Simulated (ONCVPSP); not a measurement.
# Rb: generating and testing an ONCV potential

Aim: build the potential from the settings below, then test how well it stands in for the atom: other configurations, scattering, ghost states and the plane-wave cutoff that it needs.

The numbers are computed with ONCVPSP 4.0.1.1 (patched build) (PBE, scalar-relativistic, spin-unpolarised reference atom).

## 1. The atom and the settings

The settings as typed:

```
element                 : rubidium (Rb, Z = 37)
type                    : optimised norm-conserving Vanderbilt (ONCV)
frozen core             : [Ar] 3d10 4s2
valence charge          : 7
reference configuration : 4p6 4d1
partial waves           : s scattering state at 0.27 Ha: rc 3.50 bohr, ncon 4, nbas 7, qcut 1.7 1/bohr, 2 projectors, debl 2.6 Ha; 4p: rc 1.95 bohr, ncon 4, nbas 7, qcut 7.7 1/bohr, 3 projectors, debl 0.8 Ha; 4d: rc 4.00 bohr, ncon 4, nbas 9, qcut 2.6 1/bohr, 1 projector
local potential         : polynomial inside 1.95 bohr (lpopt 4, dvloc0 0 Ha)
core correction         : Teter function, fcfact 3, rcfact 1.1
```

The outer shells as boxes (Hund's rule for the drawing; the calculation is spin-unpolarised):

```
[Ar] core
3d [↑↓][↑↓][↑↓][↑↓][↑↓]
4s [↑↓]
4p [↑↓][↑↓][↑↓]
4d [↑ ][  ][  ][  ][  ]
```

## 2. Generation

Input file Rb.dat:

```
# ATOM AND REFERENCE CONFIGURATION
# atsym  z   nc   nv     iexc    psfile
  Rb 37.00    7    2        4      upf
#
#   n    l    f
    1    0    2.00
    2    0    2.00
    2    1    6.00
    3    0    2.00
    3    1    6.00
    3    2   10.00
    4    0    2.00
    4    1    6.00
    4    2    1.00
#
# PSEUDOPOTENTIAL AND OPTIMIZATION
# lmax
    2
#
#   l,   rc,      ep,       ncon, nbas, qcut
    0    3.50    0.27    4    7    1.70
    1    1.95    0.00    4    7    7.70
    2    4.00    0.00    4    9    2.60
#
# LOCAL POTENTIAL
# lloc, lpopt,  rc(5),   dvloc0
    4    4    1.95    0.00
#
# VANDERBILT-KLEINMAN-BYLANDER PROJECTORs
# l, nproj, debl
    0    2    2.60
    1    3    0.80
    2    1    2.40
#
# MODEL CORE CHARGE
# icmod, fcfact, rcfact
    3    3.00    1.10
#
# LOG DERIVATIVE ANALYSIS
# epsh1, epsh2, depsh
   -2.00    5.00    0.02
#
# OUTPUT GRID
# rlmax, drl
    6.00    0.01
#
# TEST CONFIGURATIONS
# ncnf
    4
# nvcnf
#   n    l    f
    3
    4    1    6.00
    4    2    0.00
    5    0    1.00
#
    2
    4    1    6.00
    4    2    0.00
#
    3
    4    1    6.00
    4    2    0.00
    5    0    0.50
#
    3
    4    1    6.00
    4    2    0.50
    5    0    0.50
#
```

Run with:

```bash
$ oncvpsp.x < Rb.dat > Rb.out
```

The output, Rb.out (without the consistency checks and plot data):

```text
ONCVPSP  (Optimized Norm-Conservinng Vanderbilt PSeudopotential)
scalar-relativistic version 4.0.1.1, modified

#   n    l    f        energy (Ha)
    1    0    2.00    -5.5253094E+02
    2    0    2.00    -7.3848402E+01
    2    1    6.00    -6.5469908E+01
    3    0    2.00    -1.0998226E+01
    3    1    6.00    -8.3108845E+00
    3    2   10.00    -3.8673072E+00
    4    0    2.00    -1.2169937E+00
    4    1    6.00    -6.3137747E-01
    4    2    1.00    -2.2985313E-02

Reference configufation results
  iterations    25
  all-electron total energy (Ha)   -2.98111411D+03

Begin loop to  construct optimized pseudo wave functions
and semi-local pseudopoentials for all angular momenta

WARNING wellstate: moderately localized bound state found for n= 5 l=  0
WARNING scattering state with energy  0.05000000
WARNING will be used for the first projector

   Wellstate for l =  0  n =  6
     eigenvalue =   0.0500
     asymptotic potential =   0.5500
     half-point radius = 15.3562

   Wellstate for l =  0  n =  8
     eigenvalue =   2.6500
     asymptotic potential =   3.1500
     half-point radius =  5.5373

Calculating optimized projector #   1

 for l=   0

    Fraction of norm inside rc  0.135031
    Optimizing pswf for qcut=   1.70 a_B^-1,  ecut=   1.44 Ha
    Residual kinetic energy error=  6.26D-04 Ha

    Energy error per electron        Cutoff
         Ha          eV             Ha
         0.01000     0.27211        0.64
         0.00100     0.02721        1.38
         0.00010     0.00272        3.22
         0.00001     0.00027        7.42

Calculating optimized projector #   2

 for l=   0

    Fraction of norm inside rc  0.228884
    Optimizing pswf for qcut=   1.70 a_B^-1,  ecut=   1.44 Ha
    Residual kinetic energy error=  5.98D-01 Ha

    Energy error per electron        Cutoff
         Ha          eV             Ha
         0.01000     0.27211       10.20
         0.00100     0.02721       13.38
         0.00010     0.00272       15.64
         0.00001     0.00027       19.62

   Wellstate for l =  1  n =  5
     eigenvalue =   0.1686
     asymptotic potential =   0.6686
     half-point radius =  5.6437

   Wellstate for l =  1  n =  6
     eigenvalue =   0.9686
     asymptotic potential =   1.4686
     half-point radius =  5.1983

Calculating optimized projector #   1

 for l=   1

    Fraction of norm inside rc  0.687181
    Optimizing pswf for qcut=   7.71 a_B^-1,  ecut=  29.69 Ha
    Residual kinetic energy error=  4.67D-08 Ha

    Energy error per electron        Cutoff
         Ha          eV             Ha
         0.01000     0.27211        5.65
         0.00100     0.02721       15.37
         0.00010     0.00272       19.68
         0.00001     0.00027       23.08

Calculating optimized projector #   2

 for l=   1

    Fraction of norm inside rc  0.096549
    Optimizing pswf for qcut=   7.71 a_B^-1,  ecut=  29.69 Ha
    Residual kinetic energy error=  2.22D-08 Ha

    Energy error per electron        Cutoff
         Ha          eV             Ha
         0.01000     0.27211        4.26
         0.00100     0.02721       12.92
         0.00010     0.00272       18.47
         0.00001     0.00027       22.37

Calculating optimized projector #   3

 for l=   1

    Fraction of norm inside rc  0.078870
    Optimizing pswf for qcut=   7.71 a_B^-1,  ecut=  29.69 Ha
    Residual kinetic energy error=  5.89D-08 Ha

    Energy error per electron        Cutoff
         Ha          eV             Ha
         0.01000     0.27211        5.06
         0.00100     0.02721       14.72
         0.00010     0.00272       19.84
         0.00001     0.00027       23.69

Calculating optimized projector #   1

 for l=   2

    Fraction of norm inside rc  0.185040
    Optimizing pswf for qcut=   2.60 a_B^-1,  ecut=   3.37 Ha
    Residual kinetic energy error=  1.93D-04 Ha

    Energy error per electron        Cutoff
         Ha          eV             Ha
         0.01000     0.27211        1.64
         0.00100     0.02721        2.66
         0.00010     0.00272        4.82
         0.00001     0.00027       17.94

Construct Vanderbilt / Kleinmman-Bylander projectors

B matrix Hermiticity error, ll=   0
   1   2   -3.2137E-05

  Orthonormal projector coefficients  4.4128E+00  6.9405E-01

B matrix Hermiticity error, ll=   1
   1   2    4.8177E-05
   1   3   -1.0150E-04
   2   3    2.5340E-05

  Orthonormal projector coefficients  2.7031E+00  1.7991E-01 -1.3975E-01

Model core correction analysis
  based on d2Exc/dn_idn_j

d2excae - all-electron derivatives

   -2.561012D-02   -2.971030D-03
   -2.970657D-03   -2.010364D-02

d2excps - pseudofunction derivatives with no core correction

   -3.333714D-02   -3.064731D-03
   -3.064395D-03   -2.056175D-02

rms 2nd derivative error    3.870864E-03

rmatch, rhocmatch    1.1390    2.6395

Teter function model core charge with specified parameters

d2excps - pseudofunction derivatives with core correction

   -3.151990D-02   -3.066327D-03
   -3.066003D-03   -2.056227D-02

rms 2nd derivative error    2.964541E-03

Pseudoatom total energy  -13.645372

Diagnostic tests using Vanderbilt-Kleinman-Bylander pseudopotentials
  1 or more projectors used as specified by nproj input data

   l    rcore       rmatch      e in        delta e   norm test  slope test

   0   3.5071965   3.6136826   0.0500000   0.0000003   1.0000086   1.0000086
   0   3.5071965   3.6136826   2.6500000   0.0000124   1.0000592   1.0000592

   1   1.9514525   2.0107029  -0.6313775  -0.0000029   1.0000605   1.0000712
   1   1.9514525   2.0107029   0.1686225  -0.0000004   1.0001504   1.0001504
   1   1.9514525   2.0107029   0.9686225   0.0000057   1.0002055   1.0002055

   2   4.0005129   4.1219772  -0.0229853   0.0000001   1.0000022   1.0000079

 Testing for bound ghosts
   n   l    E NL Schr. Eq   E Basis Diag.   E Cutoff

       0                       -0.101388     15.23  WARNING - GHOST(-)

   2   1       -0.631380       -0.631061     79.42

   3   2       -0.022985       -0.012732     21.43

 Testing for highly-localized positive-energy ghosts
       l    <radius>/rc     E Basis Diag.   E Cutoff

       0        0.815820        1.478819     15.23  WARNING - GHOST(+)

       2        0.891505        0.766749     21.43  WARNING - GHOST(+)

Test configuration 0

   n   l     f        eae           eps        diff
   1   0  2.0000 -552.53094070
   2   0  2.0000  -73.84840156
   2   1  6.0000  -65.46990784
   3   0  2.0000  -10.99822568
   3   1  6.0000   -8.31088453
   3   2 10.0000   -3.86730720
   4   0  2.0000   -1.21699365
   4   1  6.0000   -0.63137747   -0.63138040   -2.93D-06
   4   2  1.0000   -0.02298531   -0.02298522    8.77D-08

    Total energies and differences
      AE_ref= -2.98111411D+03  AE_tst= -2.98111411D+03  dif=  0.00D+00
      PS_ref= -1.36453717D+01  PS_tst= -1.36453717D+01  dif= -5.33D-14
      PSP excitation error=  5.33D-14

Test configuration 1

   n   l     f        eae           eps        diff
   1   0  2.0000 -552.48263653
   2   0  2.0000  -73.80135132
   2   1  6.0000  -65.42276314
   3   0  2.0000  -10.95133622
   3   1  6.0000   -8.26402806
   3   2 10.0000   -3.82058588
   4   0  2.0000   -1.17206890
   4   1  6.0000   -0.58667428   -0.58724595   -5.72D-04
   5   0  1.0000   -0.08200647   -0.08266389   -6.57D-04

    Total energies and differences
      AE_ref= -2.98111411D+03  AE_tst= -2.98119643D+03  dif= -8.23D-02
      PS_ref= -1.36453717D+01  PS_tst= -1.37282906D+01  dif= -8.29D-02
      PSP excitation error=  5.96D-04

Test configuration 2

   n   l     f        eae           eps        diff
   1   0  2.0000 -552.69541296
   2   0  2.0000  -74.01395381
   2   1  6.0000  -65.63535569
   3   0  2.0000  -11.16379316
   3   1  6.0000   -8.47646182
   3   2 10.0000   -4.03298005
   4   0  2.0000   -1.38291274
   4   1  6.0000   -0.79564317   -0.79358745    2.06D-03

    Total energies and differences
      AE_ref= -2.98111411D+03  AE_tst= -2.98104379D+03  dif=  7.03D-02
      PS_ref= -1.36453717D+01  PS_tst= -1.35753176D+01  dif=  7.01D-02
      PSP excitation error=  2.62D-04

Test configuration 3

   n   l     f        eae           eps        diff
   1   0  2.0000 -552.58119750
   2   0  2.0000  -73.89984079
   2   1  6.0000  -65.52125044
   3   0  2.0000  -11.04976564
   3   1  6.0000   -8.36244902
   3   2 10.0000   -3.91899164
   4   0  2.0000   -1.26989415
   4   1  6.0000   -0.68387366   -0.68375141    1.22D-04
   5   0  0.5000   -0.15144507   -0.15187284   -4.28D-04

    Total energies and differences
      AE_ref= -2.98111411D+03  AE_tst= -2.98113843D+03  dif= -2.43D-02
      PS_ref= -1.36453717D+01  PS_tst= -1.36699824D+01  dif= -2.46D-02
      PSP excitation error=  2.90D-04

Test configuration 4

   n   l     f        eae           eps        diff
   1   0  2.0000 -552.51203928
   2   0  2.0000  -73.83023438
   2   1  6.0000  -65.45168390
   3   0  2.0000  -10.98013436
   3   1  6.0000   -8.29281137
   3   2 10.0000   -3.84931239
   4   0  2.0000   -1.19994288
   4   1  6.0000   -0.61436567   -0.61455378   -1.88D-04
   4   2  0.5000   -0.01425786   -0.01423247    2.54D-05
   5   0  0.5000   -0.09715478   -0.09769604   -5.41D-04

    Total energies and differences
      AE_ref= -2.98111411D+03  AE_tst= -2.98115541D+03  dif= -4.13D-02
      PS_ref= -1.36453717D+01  PS_tst= -1.36869197D+01  dif= -4.15D-02
      PSP excitation error=  2.46D-04
```

Wall time 9.4 s (1 thread of Intel Xeon Platinum 8259CL at 2.50GHz, shared host).

The projector energies used in the s channel were 0.050, 2.650 Ha; the program set a typed value aside.

Partial waves on a coarse radial grid (AE all-electron, PS pseudo):

```tsv
r (bohr)	4p AE	4p PS
0.200	-0.0478	0.0302
0.400	-0.3991	0.1234
0.600	-0.0884	0.2780
0.800	0.3294	0.4702
1.000	0.6303	0.6539
1.200	0.7915	0.7833
1.400	0.8433	0.8365
1.600	0.8231	0.8214
1.800	0.7619	0.7618
2.000	0.6813	0.6812
2.200	0.5949	0.5949
2.400	0.5108	0.5108
2.600	0.4334	0.4333
2.800	0.3644	0.3643
3.000	0.3043	0.3043
3.200	0.2528	0.2528
3.400	0.2091	0.2091
3.600	0.1724	0.1724
3.800	0.1417	0.1417
4.000	0.1162	0.1161
4.200	0.0950	0.0950
4.400	0.0775	0.0775
4.600	0.0631	0.0631
4.800	0.0513	0.0513
5.000	0.0416	0.0416
5.200	0.0338	0.0338
```

Densities times 4π (e/bohr³); a dash where the program caps the true core:

```tsv
r (bohr)	pseudo valence	true core	model core
0.200	0.1363	–	7.304
0.600	1.289	–	3.77
1.000	2.569	5.073	0.9089
1.400	2.15	1.071	0.07383
1.800	1.087	0.3219	0.0002478
2.200	0.4523	0.09156	0.0001166
2.600	0.1792	0.02472	3.373e-06
3.000	0.07155	0.006512	1.245e-06
3.400	0.0299	0.001701	8e-07
3.800	0.01409	0.0004434	0
4.200	0.007887	0.0001154	0
4.600	0.005224	3.004e-05	0
5.000	0.003953	7.804e-06	0
```

## 3. The configuration tests of the same run

The tests as a table, with energies relative to 4p6 4d1.

```csv
valence configuration,charge,ΔE all-electron (eV),error AE − PS (meV)
4p6 4d0 5s1,0,-2.240,+16
4p6 4d0,+1,1.913,+7.1
4p6 4d0 5s0.5,+0.5,-0.662,+7.9
4p6 4d0.5 5s0.5,0,-1.124,+6.7
```

## 4. Does it scatter like the atom?

Taken from the files of the generation run. The phase is arctan(r·R′/R) of the radial function R, unwrapped, with energies in Ha. A pole is an energy at which the radial function vanishes at the test radius. The pseudo phase is shifted by a multiple of π to meet the all-electron one at the reference energy. Levels narrower than the energy grid can be missing from the poles. The last column is the largest difference on the grid between −0.5 and +0.5 Ha.

```tsv
channel	radius (bohr)	reference (Ha)	poles AE	poles PS	window around the reference with phases within 0.05 rad (Ha)	largest difference near zero (rad)
s	3.55	0.05	-1.20, 0.69, 3.20	0.63, 1.46, 3.19, 4.94	-1.1 to 0.8	0.032
p	1.97	-0.63	0.32	0.32	the whole range	0.000
d	4.05	-0.02	0.18, 1.34, 3.28	0.20, 0.80, 2.72	below 0.3	0.083
```

Phases (rad) along the scan:

```tsv
E (Ha)	d AE	d PS	s AE	s PS
-1.98	1.428	1.428	1.388	-1.750
-1.62	1.411	1.410	1.356	-1.777
-1.26	1.385	1.384	1.154	-1.819
-0.90	1.342	1.341	-1.869	-1.895
-0.54	1.250	1.250	-2.064	-2.090
-0.18	0.780	0.786	-3.094	-3.123
0.18	-1.569	-1.549	-4.413	-4.416
0.54	-2.772	-2.257	-4.657	-4.673
0.90	-4.514	-4.996	-4.778	-4.843
1.26	-4.688	-7.403	-4.930	-7.055
1.62	-4.800	-7.689	-5.645	-8.101
1.98	-5.103	-7.773	-7.482	-10.545
2.34	-7.498	-7.819	-7.711	-10.851
2.70	-7.751	-7.852	-7.790	-10.932
3.06	-7.823	-7.881	-7.838	-10.980
3.42	-7.872	-7.914	-7.878	-11.024
3.78	-7.928	-7.962	-7.923	-11.091
4.14	-8.059	-8.073	-7.996	-11.720
4.50	-10.038	-9.021	-8.222	-14.036
4.86	-10.838	-10.753	-10.245	-14.126
```

## 5. Convergence and ghost test

From the same output: the cutoffs (Ha) at which the residual kinetic energy of the hardest occupied pseudo-wave falls to 1 and 0.1 mHa per electron are 15 Ha and 20 Ha.

The program's own ghost test: no bound ghost flagged but for a GHOST(-) flag that falls on a real empty level of the atom; GHOST(+) flagged for s at 40.2 eV, d at 20.9 eV.

Cutoff (Ha) at which the first wave of each channel reaches a given error (Ha per electron):

```tsv
error	s	p	d
1.0e-02	0.6	5.7	1.6
3.2e-03	1.0	12.3	2.2
1.0e-03	1.4	15.4	2.7
3.2e-04	1.8	17.7	3.2
1.0e-04	3.2	19.7	4.8
3.2e-05	5.8	21.5	11.8
1.0e-05	7.4	23.1	17.9
```

## 6. What came out

```
                                                quantity                     value
  cutoffs for 1 and 0.1 mHa per electron, occupied waves           15 Ha and 20 Ha
                                            bound ghosts                none found
                                          GHOST(+) flags    s at 40 eV, d at 21 eV
                            largest test error (AE − PS)  +16 meV, for 4p6 4d0 5s1
largest phase difference near zero energy, channels read                 0.083 rad
 rms error of d²Exc/dn², without and with the model core         3.87 and 2.96 mHa
                 projector energies reset by the program        s: 0.050, 2.650 Ha
```

What this shows: The worst unpolarised test, 4p6 4d0 5s1, is off by 16 meV on 2.2 eV; by total energies transferability rates as good. The potential is soft on the atom: the looser tolerance needs 15 Ha. At the looser tolerance the 4p wave is the slowest; 4d needs 3 Ha. It is free of bound ghosts as far as tested. Of the channels read, d scatters worst near zero energy, by up to 0.08 rad (at the energies tabulated). In the d channel the atom's pole at 1.34 Ha sits lower, at 0.80 Ha, in the pseudo curve. The pseudo curves have a pole with no partner nearby in the atom's: s at 1.46 Ha. At positive energy that is a spurious or a displaced resonance. The program also flags highly localised states, GHOST(+) (s, d). All of this concerns the isolated atom, not yet a solid.
